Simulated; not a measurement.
# Te2Au: a trial structure relaxed, part 2 of 3

Where does Te2Au go from the start given, fluorite type (Fm-3m, No. 225)?

DFT PBE, scalar-relativistic, plane waves, PAW. The steps go on from the part before.

### 4 Full relaxation (candidate A)

Input file input.yaml:

```yaml
crystal:
  lattice:
    - [0.0, 3.5065341, 3.5065341]
    - [3.5065341, 0.0, 3.5065341]
    - [3.5065341, 3.5065341, 0.0]
  atoms:
    - { symbol: Te, position: [0.25, 0.25, 0.25] }
    - { symbol: Te, position: [0.75, 0.75, 0.75] }
    - { symbol: Au, position: [0.0, 0.0, 0.0] }
basis:
  ecutwfc: 420
kpoints:
  mp_grid: { grid: [12, 12, 12] }
hamiltonian:
  xc: pbe
scf:
  occupations: { method: gaussian, width: 0.1 }
output:
  forces: true
  stress: true
  eigenvalues: true
relax:
  adjacent_minimum: "off"
  f_tol: 0.01
  max_steps: 80
  cell: { stress_tol: 0.05 }
```

The run is started by

```
> dft run input.yaml --threads 1 --pin off --max-ram 2560MiB --backend cpu --events-out ev --progress --plain --runs-dir out
```

The log of the run:

```text
Warning: RAYON_NUM_THREADS=1 ignored (pool sized by the plan → 1); use --threads N
Engine: dft, x86_64-unknown-linux-gnu
Pseudopotentials: kind: paw
Pseudopotential: Te, paw, valence charge 16, recommended cutoff 420 eV (normal), Te.paw
Pseudopotential: Au, paw, valence charge 19, recommended cutoff 420 eV (normal), Au.paw
Functional definition: PBE
  parameter kappa = 0.804
  parameter beta = 0.06672455060314922
  exchange = pbe_x(kappa = kappa, mu = beta*pi^2/3)
  correlation = pbe_c(beta = beta)
Crystal: 3 atoms, lattice volume = 86.231 Å³
Basis set: ecut = 420 eV, 1687 PW (Γ), exchange–correlation on 72×72×72 points (8 copies of the dense FFT grid, shifted against one another)
Bands: 31, of which v1, the nominal top of the filled ones, is band 26 counted from 1 (25 counted from 0)
Symmetry: 48 space group operations
Space group: Fm-3m (ITA 225), of the structure as read, at distance tolerance 4.4e-5 Å
k-points: 72 of 1728
Non-local potential: Te, projectors of the file, l = 0: 2, l = 1: 2, l = 2: 2, l = 3: 2
Non-local potential: Au, projectors of the file, l = 0: 3, l = 1: 2, l = 2: 2, l = 3: 1
PAW form: soft (Blöchl's): semilocal exchange-correlation on the pseudo side does not see the compensation charge
PAW one-centre angular grid: Te, 590 points (default); XC on 64 Gauss nodes
PAW one-centre angular grid: Au, 590 points (default); XC on 64 Gauss nodes
Initial density: superposition of atomic densities (neutral atoms: chi_scale 0, normalization atom), corrected by the library's trained network
Initial wavefunctions: pseudopotential atomic-orbital guess
Functional: x = pbe(κ = 0.804, μ = 0.2195149727645171), c = pbe(β = 0.06672455060314922)
SCF iter   1: F=—  HF=-27108.413605 eV  |F-HF|=—  |Δ(HF+E_count)|=         —  Δρ=3.02e-3  dr2=7.32e-3  ethr=1.77e-3  ⟨swp⟩=6.4  Hψ=9302  notcnv=0
preconditioner: auto → LDOS  [metal: Δε(μ)=0.032 eV  Ē_g=8.595 eV  σ=0.100 eV  W_gap=0.18  n_scr=14 (ndim 8)  ℏωp=19.2 eV  f_vac=0.064  D(μ)=2.05/eV (n_scr^D=14)  β→1.0]
SCF iter   2: F=—  HF=-27108.413858 eV  |F-HF|=—  |Δ(HF+E_count)|=   2.53e-4  Δρ=1.16e-3  dr2=9.41e-4  ethr=1.44e-5  ⟨swp⟩=2.0  Hψ=4712  notcnv=0  defer=6
SCF iter   3: F=—  HF=-27108.413698 eV  |F-HF|=—  |Δ(HF+E_count)|=   1.60e-4  Δρ=3.78e-4  dr2=1.17e-4  ethr=1.85e-6  ⟨swp⟩=2.0  Hψ=4008  notcnv=0  defer=6
SCF iter   4: F=—  HF=-27108.413672 eV  |F-HF|=—  |Δ(HF+E_count)|=   2.56e-5  Δρ=9.58e-5  dr2=8.26e-6  ethr=2.29e-7  ⟨swp⟩=2.0  Hψ=3947  notcnv=0  defer=6
SCF iter   5: F=—  HF=-27108.413672 eV  |F-HF|=—  |Δ(HF+E_count)|=   5.54e-8  Δρ=1.86e-5  dr2=4.30e-7  ethr=1.62e-8  ⟨swp⟩=2.0  Hψ=3988  notcnv=0  defer=6
SCF iter   6: F=-27108.413672 eV  HF=-27108.413672 eV  |F-HF|=1.43e-9  |Δ(HF+E_count)|=   1.08e-7  Δρ=3.46e-6  dr2=5.97e-9  ethr=1.96e-10  ⟨swp⟩=8.4  Hψ=10885  notcnv=0
SCF 1 converged in 6 iterations: F = -27108.413672 eV  dr2 = 5.97e-9
relax step   1: F+E_penalty+E_count = -27108.41367238 eV  Δ(F+E_penalty+E_count) = +0.000e0 eV  max|allowed force component| = 1.542e-18 eV/Å  Δτ_max = 0.0000 Å  P = +0.156 GPa  Ω = 86.231 Å³  (6 SCF iters, dr2 threshold 1.00e-7 eV, accepted)
Crystal: 3 atoms, lattice volume = 86.595 Å³
Initial density: handed on by an earlier stage of this run
Initial wavefunctions: those handed on with the density
iter 1 solved again at ethr=2.72e-7 eV; its pass at ethr=3.10e-3 eV (dr2=1.39e-4 eV) is discarded
SCF iter   1: F=—  HF=-27108.413706 eV  |F-HF|=—  |Δ(HF+E_count)|=         —  Δρ=3.28e-4  dr2=2.04e-4  ethr=2.72e-7  ⟨swp⟩=2.0  Hψ=10554  notcnv=0
preconditioner: auto → LDOS  [metal: Δε(μ)=0.033 eV  Ē_g=8.568 eV  σ=0.100 eV  W_gap=0.18  n_scr=14 (ndim 8)  ℏωp=19.1 eV  f_vac=0.075  D(μ)=2.07/eV (n_scr^D=14)  β→1.0]
SCF iter   2: F=—  HF=-27108.413663 eV  |F-HF|=—  |Δ(HF+E_count)|=   4.30e-5  Δρ=7.77e-5  dr2=4.38e-6  ethr=2.72e-7  ⟨swp⟩=2.0  Hψ=2844  notcnv=0
SCF iter   3: F=—  HF=-27108.413660 eV  |F-HF|=—  |Δ(HF+E_count)|=   2.98e-6  Δρ=4.34e-5  dr2=1.42e-6  ethr=8.58e-9  ⟨swp⟩=2.0  Hψ=4075  notcnv=0
SCF iter   4: F=-27108.413659 eV  HF=-27108.413659 eV  |F-HF|=6.00e-9  |Δ(HF+E_count)|=   4.55e-7  Δρ=4.72e-6  dr2=1.28e-8  ethr=1.19e-10  ⟨swp⟩=4.9  Hψ=10659  notcnv=0
SCF 2 converged in 4 iterations: F = -27108.413659 eV  dr2 = 1.28e-8
relax step   2: F+E_penalty+E_count = -27108.41365934 eV  Δ(F+E_penalty+E_count) = +1.304e-5 eV  max|allowed force component| = 3.373e-18 eV/Å  Δτ_max = 0.0000 Å  P = -0.105 GPa  Ω = 86.595 Å³  energy of the carried Pulay correction = -6.958e-5 eV  (4 SCF iters, dr2 threshold 6.06e-8 eV, accepted)
Crystal: 3 atoms, lattice volume = 86.448 Å³
iter 1 solved again at ethr=4.44e-8 eV; its pass at ethr=3.10e-3 eV (dr2=2.26e-5 eV) is discarded
SCF iter   1: F=—  HF=-27108.413743 eV  |F-HF|=—  |Δ(HF+E_count)|=         —  Δρ=1.33e-4  dr2=3.31e-5  ethr=4.44e-8  ⟨swp⟩=2.0  Hψ=10558  notcnv=0
preconditioner: auto → LDOS  [metal: Δε(μ)=0.033 eV  Ē_g=8.571 eV  σ=0.100 eV  W_gap=0.18  n_scr=14 (ndim 8)  ℏωp=19.2 eV  f_vac=0.074  D(μ)=2.07/eV (n_scr^D=14)  β→1.0]
SCF iter   2: F=—  HF=-27108.413736 eV  |F-HF|=—  |Δ(HF+E_count)|=   7.17e-6  Δρ=3.15e-5  dr2=7.18e-7  ethr=4.44e-8  ⟨swp⟩=2.0  Hψ=2846  notcnv=0
SCF iter   3: F=—  HF=-27108.413736 eV  |F-HF|=—  |Δ(HF+E_count)|=   3.62e-8  Δρ=1.77e-5  dr2=2.34e-7  ethr=5.38e-11  ⟨swp⟩=7.7  Hψ=10967  notcnv=0
SCF iter   4: F=-27108.413736 eV  HF=-27108.413736 eV  |F-HF|=9.60e-10  |Δ(HF+E_count)|=   7.39e-8  Δρ=1.88e-6  dr2=1.97e-9  ethr=5.38e-11  ⟨swp⟩=3.2  Hψ=9131  notcnv=0
SCF 3 converged in 4 iterations: F = -27108.413736 eV  dr2 = 1.97e-9
relax step   3: F+E_penalty+E_count = -27108.41373565 eV  Δ(F+E_penalty+E_count) = -7.631e-5 eV  max|allowed force component| = 4.626e-18 eV/Å  Δτ_max = 0.0000 Å  P = -0.001 GPa  Ω = 86.448 Å³  energy of the carried Pulay correction = -4.156e-5 eV  (4 SCF iters, dr2 threshold 2.74e-8 eV, accepted)
Initial wavefunctions: pseudopotential atomic-orbital guess (no wavefunctions were taken with the density)
iter 1 solved again at ethr=4.32e-8 eV; its pass at ethr=3.10e-3 eV (dr2=2.20e-5 eV) is discarded
SCF iter   1: F=—  HF=-27108.413779 eV  |F-HF|=—  |Δ(HF+E_count)|=         —  Δρ=3.35e-6  dr2=2.72e-9  ethr=4.32e-8  ⟨swp⟩=4.2  Hψ=15679  notcnv=0
eigensolver tolerance schedule: the retry pair's looser diagonalisation over-reported the residual by 8099.86 of it (diagonalisation noise at 0.13 of the residual, at the tolerance the schedule requests for it); recorded, not acted on — ethr = c·dr2/N_el stays at c = 1.0e-1
preconditioner: auto → LDOS  [metal: Δε(μ)=0.033 eV  Ē_g=8.573 eV  σ=0.100 eV  W_gap=0.18  n_scr=14 (ndim 8)  ℏωp=19.2 eV  f_vac=0.074  D(μ)=2.07/eV (n_scr^D=14)  β→1.0]
SCF iter   2: F=—  HF=-27108.413780 eV  |F-HF|=—  |Δ(HF+E_count)|=   1.02e-6  Δρ=4.39e-7  dr2=1.72e-10  ethr=5.33e-12  ⟨swp⟩=3.1  Hψ=5416  notcnv=0
SCF iter   3: F=-27108.413780 eV  HF=-27108.413780 eV  |F-HF|=1.46e-11  |Δ(HF+E_count)|=  8.73e-11  Δρ=1.51e-7  dr2=1.19e-11  ethr=1.00e-12  ⟨swp⟩=9.1  Hψ=12808  notcnv=0
SCF 4 converged in 3 iterations: F = -27108.413780 eV  dr2 = 1.19e-11
relax step   4: F+E_penalty+E_count = -27108.41377995 eV  Δ(F+E_penalty+E_count) = -4.430e-5 eV  max|allowed force component| = 5.397e-18 eV/Å  Δτ_max = 0.0000 Å  P = -0.001 GPa  Ω = 86.448 Å³  stress off target by 8.05e-4 GPa  SCF on the basis re-selected at this cell (its energy is not comparable with the rows above)  (3 SCF iters)
basis re-selected at this cell: Δ(F+E_penalty+E_count) = -4.430e-5 eV, ΔP = -0.000 GPa vs the last step (what re-selecting the basis moved, of the pressure what is left beyond the Pulay correction that the steps carried, after the strain that the cell walked since its last selection, with what the two solves' SCF thresholds leave and, on support functions, any second-order correction that the steps lacked; it is no measure of the basis error at this ecutwfc). This SCF's stress stands 8.05e-4 GPa from its target on what of the cell is left free (relax.cell.stress_tol is 5.00e-2 GPa) and its largest allowed force component is 5.40e-18 eV/Å (relax.f_tol is 1.00e-2 eV/Å): within both
SCF converged after 3 iterations
Free energy (F): -27108.413780 eV
Harris-Foulkes:  -27108.413780 eV  (|F-HF|=1.46e-11)
Internal energy: -27108.403439 eV  (E = F + TS)
E sigma→0 (E₀):  -27108.408609 eV
Entropy (-TS):   -0.010341 eV (-3.447 meV/atom)
Fermi energy:    11.107792 eV
--- Per-component energies (eV) ---
  E_band       = -852.224718
  E_kinetic    = 963.823475
  E_local      = -5015.463462  (includes V_loc(G=0)·N_el)
  E_nonlocal   = -546.445247
  E_hartree    = 2673.789054
  E_xc         = -475.123860
  E_vxc        = -481.363698  (∫ρ·V_xc dr)
  E_paw        = -19030.650494  (= ΣΔE_a)
  E_vpaw       = -1120.355092  (= ΣTr[D̂ρ^β])
  E_aug_tail   = 0.001101  (compensation charges beyond the density's cutoff)
  E_ewald      = -5678.334006
  E_smearing   = -0.010341  (= −TS)
  E_closure    = -0.000000  (closes the sum)
  Σ components = -27108.413780   (vs F -27108.413780, Δ=0.00e0)
--- Forces (eV/Å), atoms counted from 1 ---
  atom   1  Te     0.00000000    -0.00000000    -0.00000000
  atom   2  Te    -0.00000000     0.00000000     0.00000000
  atom   3  Au    -0.00000000     0.00000000     0.00000000
  max |Σ_I F_I| component: 1.16e-18 eV/Å
--- Stress (GPa, compression-positive) ---
       -0.000805      -0.000000      -0.000000
       -0.000000      -0.000805      -0.000000
       -0.000000       0.000000      -0.000805
  P = ⅓ Tr σ = -0.0008 GPa (-0.008 kbar)
--- Band table (eV; the first three rows and the last of 72) ---
  k-point 0: bands = ["-94.4547", "-45.9159", "-45.9159", "-45.9159", "-26.3733", "-26.3733", "-26.3640", "-26.3640", "-26.3640", "-26.3545", "-26.3545", "-26.3545", "-26.3423", "-26.3423", "-2.0487", "1.3966", "5.4932", "5.4932", "5.4932", "6.9157", "6.9157", "10.1331", "10.1331", "10.1331", "10.5736", "10.5736", "10.5736", "11.3480", "13.8656", "13.8656", "13.8656"]
  k-point 1: bands = ["-94.4547", "-45.9159", "-45.9159", "-45.9159", "-26.3728", "-26.3728", "-26.3639", "-26.3639", "-26.3639", "-26.3547", "-26.3547", "-26.3547", "-26.3429", "-26.3429", "-1.9999", "1.2995", "5.5198", "5.5198", "5.6296", "6.9047", "6.9047", "9.5017", "9.9720", "9.9720", "10.3630", "10.6082", "10.6082", "11.9920", "14.0107", "14.0107", "14.0937"]
  k-point 2: bands = ["-94.4547", "-45.9159", "-45.9159", "-45.9159", "-26.3712", "-26.3712", "-26.3635", "-26.3634", "-26.3634", "-26.3551", "-26.3551", "-26.3551", "-26.3444", "-26.3444", "-1.8559", "1.0433", "5.5946", "5.5946", "5.9914", "6.8793", "6.8793", "8.5015", "9.6226", "9.6226", "10.0923", "10.6248", "10.6248", "12.6112", "14.4170", "14.4170", "14.9063"]
  k-point 71: bands = ["-94.4547", "-45.9159", "-45.9159", "-45.9159", "-26.3664", "-26.3664", "-26.3623", "-26.3618", "-26.3591", "-26.3591", "-26.3568", "-26.3564", "-26.3492", "-26.3492", "-0.3468", "-0.3468", "4.7244", "5.5906", "6.5692", "6.5979", "6.5979", "7.0238", "7.6293", "9.4501", "9.4501", "12.1052", "12.6056", "12.9208", "15.2466", "17.6975", "17.6975"]
--- Relaxed structure (3 steps of the walk, 3 accepted, 1 SCFs on fresh bases) ---
  F+E_penalty+E_count = -27108.41377995 eV   max|allowed force component| = 5.397e-18 eV/Å   (the final SCF, on the basis selected at the relaxed cell)
  cell:  # Å, volume = 86.4482 Å³
    - [4.4584505287836414e-35, 3.5094738052629872, 3.5094738052629872]
    - [3.5094738052629872, 7.961518801399359e-35, 3.5094738052629872]
    - [3.5094738052629872, 3.5094738052629872, -5.413832784951564e-35]
  atoms:
    - { symbol: Te, position: [0.25, 0.25, 0.25] }
    - { symbol: Te, position: [0.75, 0.75, 0.75] }
    - { symbol: Au, position: [-1.1132605636424275e-35, 1.252120152148148e-35, 1.0935937549699435e-35] }
```

It took 18 s on 1 thread of Intel Xeon 6975P-C (Granite Rapids), shared host; peak memory 0.49 GiB.

Step by step:

```csv
step,energy from step 1 (eV/cell),largest force component (eV/Å),pressure (GPa),volume (Å³)
1,0.0000,0.0000,0.16,86.23
2,0.0000,0.0000,-0.10,86.59
3,-0.0001,0.0000,0.00,86.45
4,-0.0001,0.0000,0.00,86.45
```

Step 1 is the start. Step 4 repeats the geometry before it on a plane-wave basis chosen anew for that cell, so its energy need not be comparable with the rows above.

Lengths and angles in the start's conventional setting:

|  | before | after | change |
| --- | --- | --- | --- |
| a (Å) | 7.013 | 7.019 | +0.1 % |
| b (Å) | 7.013 | 7.019 | +0.1 % |
| c (Å) | 7.013 | 7.019 | +0.1 % |
| volume (Å³/atom) | 28.74 | 28.82 | +0.3 % |
| shortest distance (Å) | 3.037 | 3.039 | +0.1 % |
| space group (0.01 Å) | Fm-3m | Fm-3m | same |

Forces and stress were held to the start's 48 operations: a distortion of lower symmetry was not tested.

### 5 Stability test: the unmoved cell on a coarse mesh (candidate A)

Input file input.yaml:

```yaml
crystal:
  lattice:
    - [0.0, 3.5094738053, 3.5094738053]
    - [3.5094738053, 3.5094738053, 0.0]
    - [-3.5094738053, 7.0189476105, -3.5094738053]
  atoms:
    - { symbol: Te, position: [0.375, 0.375, 0.875] }
    - { symbol: Te, position: [0.875, 0.875, 0.375] }
    - { symbol: Te, position: [0.125, 0.125, 0.625] }
    - { symbol: Te, position: [0.625, 0.625, 0.125] }
    - { symbol: Au, position: [0.0, 0.0, 1.0] }
    - { symbol: Au, position: [0.5, 0.5, 0.5] }
basis:
  ecutwfc: 420
kpoints:
  mp_grid: { grid: [6, 6, 6] }
hamiltonian:
  xc: pbe
scf:
  occupations: { method: gaussian, width: 0.1 }
output:
  forces: true
  stress: true
  eigenvalues: true
```

The run is started by

```
> dft run input.yaml --threads 1 --pin off --max-ram 2560MiB --backend cpu --events-out ev --progress --plain --runs-dir out
```

The log of the run, cut to the lines that bear on the results:

```text
[...]
SCF converged after 6 iterations
Free energy (F): -54216.829415 eV
[...]
E sigma→0 (E₀):  -54216.818934 eV
Entropy (-TS):   -0.020961 eV (-3.494 meV/atom)
Fermi energy:    11.110613 eV
[...]
--- Forces (eV/Å), atoms counted from 1 ---
  atom   1  Te     0.00064222    -0.00064222     0.00064222
  atom   2  Te     0.00064222    -0.00064222     0.00064222
  atom   3  Te    -0.00064222     0.00064222    -0.00064222
  atom   4  Te    -0.00064222     0.00064222    -0.00064222
  atom   5  Au    -0.00000000     0.00000000    -0.00000000
  atom   6  Au     0.00000000     0.00000000    -0.00000000
[...]
--- Stress (GPa, compression-positive) ---
        0.004506      -0.034399       0.034399
       -0.034399       0.004506      -0.034399
        0.034399      -0.034399       0.004506
  P = ⅓ Tr σ = 0.0045 GPa (0.045 kbar)
--- Band table (eV; the first three rows and the last of 32) ---
[...]
```

Run time: 7.9 s. Hardware: 1 thread of Intel Xeon 6975P-C (Granite Rapids), shared host; peak memory 0.59 GiB.

The cell is 2 times the relaxed one, so that distortions of longer period can show.

[end of part 2 of 3]
